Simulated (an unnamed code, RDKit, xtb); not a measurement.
**C6H4OS: which of the isomers drawn lies lowest?**

Which of a sample of isomers of C6H4OS is the most stable in the gas at 298.15 K, and what are its properties? The sample is small against all isomers, and the most stable one of this formula need not be in it.

Plan: many cheap relaxations first (GFN2-xTB), then density-functional screening, relaxation at PBE-D3(BJ)/def2-SVP, vibrations (at GFN2-xTB) and a final energy. The numbers are computed, not measured.

### 1 Drawing up candidates

Isomers were taken from a list of plausible structures; this is a sample, not all of them. That gives 11 candidates.

| label | SMILES | spin |
| --- | --- | --- |
| c016 | C#CCC(=C=S)C=O | singlet |
| c019 | C#C[C@H](C=O)C=C=S | singlet |
| c087 | C#CC#CC(=S)OC | singlet |
| c208 | C#CC#CC(=C)[SH]=O | singlet |
| c223 | C#Cc1sccc1O | singlet |
| c329 | C#Cc1ccc(S)o1 | singlet |
| c591 | C#Cc1occc1S | singlet |
| c627 | C#Cc1ccc(O)s1 | singlet |
| c809 | C#Cc1csc(O)c1 | singlet |
| c845 | O=C=Cc1cccs1 | singlet |
| c901 | C#CC1=CSCC1=O | singlet |

Candidates are built by distance geometry, with a force field where one applies, in up to four conformers (letters a to d).

**Question.** With final energies at CCSD(T)/def2-SVP + MP2/def2-TZVPP - MP2/def2-SVP, which structure will this search put lowest in free energy, and by what margin?

| quantity | value |
| --- | --- |
| lowest structure found | O=C=Cc1cccs1, singlet |
| next finalist | C#Cc1sccc1O, singlet, 19.1 kcal/mol higher in G |
| share at equilibrium, among the finalists | 100.0 % |

The lowest structure found is `O=C=Cc1cccs1`. The margin of 19.1 kcal/mol over the next finalist is beyond the usual error of the last level; it says nothing of structures that weren't ranked. GFN2-xTB, HF/STO-3G, r2SCAN-D4/def2-SVP, PBE-D3(BJ)/def2-SVP, HF/def2-SVP and MP2/def2-SVP already put its bonding pattern lowest among the structures in one piece. The search is not exhaustive (a finite list of starts, one conformer a finalist), so a lower isomer can't be ruled out. Only 11 drawn patterns were tried, so whole families of isomers are missing, and the result ranks this sample alone.

Hardware: 46 of the runs behind this (inputs of 12 atoms) on 4 threads of Intel Xeon 6975P-C (Granite Rapids). One program was a development build of the unnamed code.
